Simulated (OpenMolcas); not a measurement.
# CH3ClF2Si (SMILES C[Si](F)(F)Cl): a chain of runs

Wanted: a series of 16 runs (HF/ANO-XS-MB, CASSCF(2,2)/ANO-XS-VDZ, CASPT2[IPEA 0.5](2,2)/ANO-XS-VDZ, CASPT2(2,2)/ANO-XS-VDZ, MC-PDFT[tOPBE](2,2)/ANO-XS-VDZ, PC-NEVPT2(2,2)/ANO-XS-VDZ, CASPT2[IPEA 0](2,2)/ANO-XS-VDZ, MC-PDFT[tPBE](2,2)/ANO-XS-VDZ, and more) of CH3ClF2Si. 

The calculation is run with OpenMolcas 26.06.

1 further run of the same task is left out (it didn't finish).

**1. The structure to begin with**

The species is CH3ClF2Si (8 atoms), meant as a singlet with charge 0. As SMILES, `C[Si](F)(F)Cl`. Geometry: relaxed at PBE0-D4/def2-TZVP.

Bond lengths: C1–Si2 1.832 Å, Si2–F3 1.582 Å, Si2–F4 1.582 Å, Si2–Cl5 2.029 Å, C1–H6 1.092 Å, C1–H7 1.092 Å, C1–H8 1.091 Å. Some angles: C1–Si2–F3 111.0°, C1–Si2–F4 111.0°, C1–Si2–Cl5 112.6°, F3–Si2–F4 106.6°, F3–Si2–Cl5 107.7°, F4–Si2–Cl5 107.8°, Si2–C1–H6 110.1°, Si2–C1–H7 110.4°, Si2–C1–H8 110.4°, H6–C1–H7 108.6°.

**2. A single-point energy at HF/ANO-XS-MB (DKH2) (run 1)**

step1.inp reads:

```
* CH3ClF2Si Hartree-Fock

&GATEWAY
 Coord
 8
 bohr
 C     -1.52784357    -0.56502811     0.96791772
 Si     1.30504486     0.28610454    -0.82996771
 F      3.75488581    -0.89251765     0.41403899
 F      1.16444924    -0.78537018    -3.61731375
 Cl     1.81999523     4.07897384    -1.05994738
 H     -1.73306783    -2.61802657     1.03897142
 H     -1.39877528     0.15193398     2.89770604
 H     -3.21026674     0.23583782     0.08333692
 Basis=ANO-XS-MB
 Group=NoSym

&SEWARD
 Relativistic=R02E00

&SCF
 PrOrbitals=0

&LOCALISATION
 Occupied
 Freeze
 Pipek-Mezey

&LOCALISATION
 FileOrb=$Project.LocOrb
 Virtual
 Pipek-Mezey
```

Command:

```sh
$ export MOLCAS_MEM=1860
$ pymolcas step1.inp > step1.log
```

Standard output, cut to the lines that bear on the results:

```text
--- Start Module: gateway ---
[...]
--- Stop Module: gateway /rc=_RC_ALL_IS_WELL_ ---
[...]
      Basis functions           36
[...]
       Convergence after   9 Iterations
[...]
::    Total SCF energy                               -988.9065422458
[...]
      Total spin, S                                     0.0000000000
[...]
      Total electronic charge=   58.000000
      Total            charge=   -0.000000
[...]
      Dipole Moment (debye):
      Origin of the operator (angstrom)=    0.7707    0.5007   -0.4813
                   X= -2.3132E+00               Y= -7.7624E-01               Z=  1.4653E+00           Total=  2.8462E+00
      Quadrupole Moment (debye*angstrom):
[...]
--- Start Module: localisation ---
[...]
--- Stop Module: localisation /rc=_RC_ALL_IS_WELL_ ---
--- Start Module: localisation ---
[...]
--- Stop Module: localisation /rc=_RC_ALL_IS_WELL_ ---
[...]
```

It took 3 s on 1 thread of Intel Xeon Platinum 8259CL at 2.50GHz (Skylake/Cascade Lake), shared host; peak memory 0.38 GiB.

**3. The excited states at CASSCF(2,2)/ANO-XS-VDZ (DKH2, RICD fitting, 3 states averaged) (run 2)**

step2.inp reads:

```
&GATEWAY
 COORD
 8
 bohr
 C     -1.52784357    -0.56502811     0.96791772
 Si     1.30504486     0.28610454    -0.82996771
 F      3.75488581    -0.89251765     0.41403899
 F      1.16444924    -0.78537018    -3.61731375
 Cl     1.81999523     4.07897384    -1.05994738
 H     -1.73306783    -2.61802657     1.03897142
 H     -1.39877528     0.15193398     2.89770604
 H     -3.21026674     0.23583782     0.08333692
 BASIS
 ANO-XS-MB
 GROUP
 NoSym

&SEWARD
 RELATIVISTIC
 R02E00

&RASSCF
 FILEORB
 $CurrDir/step1.LocOrb
 ALTER
 2
 1 26 29
 1 30 33
 SPIN
 1
 NACTEL
 2 0 0
 INACTIVE
 28
 RAS2
 2
 CIROOT
 3 3 1
 ORBLISTING
 Nothing
>>> COPY $Project.RunFile RUNFIL1
>>> COPY $Project.RasOrb INPORB

&GATEWAY
 COORD
 8
 bohr
 C     -1.52784357    -0.56502811     0.96791772
 Si     1.30504486     0.28610454    -0.82996771
 F      3.75488581    -0.89251765     0.41403899
 F      1.16444924    -0.78537018    -3.61731375
 Cl     1.81999523     4.07897384    -1.05994738
 H     -1.73306783    -2.61802657     1.03897142
 H     -1.39877528     0.15193398     2.89770604
 H     -3.21026674     0.23583782     0.08333692
 BASIS
 ANO-XS-VDZ
 GROUP
 NoSym
 RICD

&SEWARD
 RELATIVISTIC
 R02E00
>>> COPY $Project.RunFile RUNFIL2

&EXPBAS

&RASSCF
 FILEORB
 $Project.ExpOrb
 SPIN
 1
 NACTEL
 2 0 0
 INACTIVE
 28
 RAS2
 2
 CIROOT
 3 3 1
 ORBLISTING
 Nothing
```

Command:

```sh
$ export MOLCAS_MEM=1860
$ pymolcas step2.inp > step2.log
```

Standard output, cut to the lines that bear on the results:

```text
--- Start Module: gateway ---
[...]
      Basis functions           36
[...]
      Number of active orbitals                  2
[...]
      Spin quantum number                      0.0
[...]
      Active orbitals                            2
[...]
      Number of CSFs                             3
[...]
      Number of root(s) required                 3
[...]
      Convergence after 30 iterations
[...]
      printout of CI-coefficients larger than  0.05 for root  1
      energy=    -988.899712
      conf/sym  11     Coeff  Weight
             1  20   0.68535 0.46971
             2  ud  -0.66442 0.44145
             3  02   0.29806 0.08884
[...]
      Natural orbitals and occupation numbers for root  1
      sym 1:   1.999459   0.000541
      Natural orbitals and occupation numbers for root  2
      sym 1:   1.022759   0.977241
      Natural orbitals and occupation numbers for root  3
      sym 1:   0.000533   1.999467
      ************************************************************************************************************************
      *                                                    Final results                                                     *
[...]
::    RASSCF root number  1 Total energy:   -988.89971153
::    RASSCF root number  2 Total energy:   -988.55169806
::    RASSCF root number  3 Total energy:   -988.05260549
[...]
      Basis functions           59
[...]
--- Start Module: expbas ---
[...]
      Convergence after 22 iterations
[...]
      Natural orbitals and occupation numbers for root  1
      sym 1:   0.000568   1.999432
      Natural orbitals and occupation numbers for root  2
      sym 1:   1.031025   0.968975
      Natural orbitals and occupation numbers for root  3
      sym 1:   1.999448   0.000552
      ************************************************************************************************************************
      *                                                    Final results                                                     *
[...]
::    RASSCF root number  1 Total energy:   -989.11983303
::    RASSCF root number  2 Total energy:   -988.74829889
::    RASSCF root number  3 Total energy:   -988.27389510
[...]
      Dipole Moment (debye):
      Origin of the operator (angstrom)=    0.7707    0.5007   -0.4813
                   X= -2.0663E+00               Y=  5.5741E+00               Z=  1.4755E+00           Total=  6.1252E+00
      Quadrupole Moment (debye*angstrom):
[...]
```

Wall time 10 s (1 thread of Intel Xeon Platinum 8259CL at 2.50GHz (Skylake/Cascade Lake), shared host); peak memory 0.38 GiB.

The roots found:

```csv
excited state,energy (eV)
1,10.110
2,23.019
```

Runs 3 to 12 aren't shown in full; the table further down has their settings and results.

**4. The excited states at CASPT2[IPEA 0](2,2)/ANO-XS-VDZ (DKH2, RICD fitting, ipea shift 0 Eh, pt2 variant XMS, 3 states averaged) (run 13)**

step13.inp reads:

```
* CH3ClF2Si CASPT2

&gateway
 coord
 8
 bohr
 C     -1.52784357    -0.56502811     0.96791772
 Si     1.30504486     0.28610454    -0.82996771
 F      3.75488581    -0.89251765     0.41403899
 F      1.16444924    -0.78537018    -3.61731375
 Cl     1.81999523     4.07897384    -1.05994738
 H     -1.73306783    -2.61802657     1.03897142
 H     -1.39877528     0.15193398     2.89770604
 H     -3.21026674     0.23583782     0.08333692
 basis=ANO-XS-VDZ
 group=NoSym
 ricd

&seward
 relativistic=R02E00

&rasscf
 fileorb=$CurrDir/step2.RasOrb
 spin=1
 nactel=2 0 0
 inactive=28
 ras2=2
 ciroot=3 3 1
 orblisting=Nothing

&caspt2
 xmultistate=all
 ipea=0
 imaginary=0.2
 frozen=0
```

Command:

```sh
$ export MOLCAS_MEM=1860
$ pymolcas step13.inp > step13.log
```

Standard output, cut to the lines that bear on the results:

```text
--- Start Module: gateway ---
[...]
--- Stop Module: gateway /rc=_RC_ALL_IS_WELL_ ---
[...]
      Basis functions           59
[...]
--- Start Module: rasscf ---
[...]
      Number of active orbitals                  2
[...]
      Spin quantum number                      0.0
[...]
      Active orbitals                            2
[...]
      Number of CSFs                             3
[...]
      Number of root(s) required                 3
[...]
      Convergence after  4 iterations
[...]
      printout of CI-coefficients larger than  0.05 for root  1
      energy=    -989.119833
      conf/sym  11     Coeff  Weight
             1  20   0.28994 0.08406
             2  ud   0.66000 0.43560
             3  02   0.69306 0.48034
[...]
      Natural orbitals and occupation numbers for root  1
      sym 1:   0.000568   1.999432
      Natural orbitals and occupation numbers for root  2
      sym 1:   0.968971   1.031029
      Natural orbitals and occupation numbers for root  3
      sym 1:   1.999448   0.000552
      ************************************************************************************************************************
      *                                                    Final results                                                     *
[...]
::    RASSCF root number  1 Total energy:   -989.11983259
::    RASSCF root number  2 Total energy:   -988.74830020
::    RASSCF root number  3 Total energy:   -988.27389423
[...]
      Total electronic charge=   58.000000
      Total            charge=   -0.000000
[...]
      Dipole Moment (debye):
      Origin of the operator (angstrom)=    0.7707    0.5007   -0.4813
                   X= -2.0664E+00               Y=  5.5743E+00               Z=  1.4755E+00           Total=  6.1254E+00
      Quadrupole Moment (debye*angstrom):
[...]
--- Stop Module: rasscf /rc=_RC_ALL_IS_WELL_ ---
[...]
--- Start Module: caspt2 ---
[...]
 ###    WARNING: User changed nr of frozen orbitals.                         ###
 ###############################################################################
[...]
      Reference weight:           0.79374
[...]
::    XMS-CASPT2 Root  1     Total energy:   -989.56154398
::    XMS-CASPT2 Root  2     Total energy:   -989.20616360
::    XMS-CASPT2 Root  3     Total energy:   -988.78610501
[...]
--- Stop Module: caspt2 /rc=_RC_ALL_IS_WELL_ ---
[...]
```

Wall time 5.4 s (1 thread of Intel Xeon Platinum 8259CL at 2.50GHz (Skylake/Cascade Lake), shared host); peak memory 0.085 GiB.

The roots found:

```csv
excited state,energy (eV)
1,9.670
2,21.101
```

Runs 14 to 15 aren't shown in full; the table further down has their settings and results.

(Continued in part 2 of 2.)
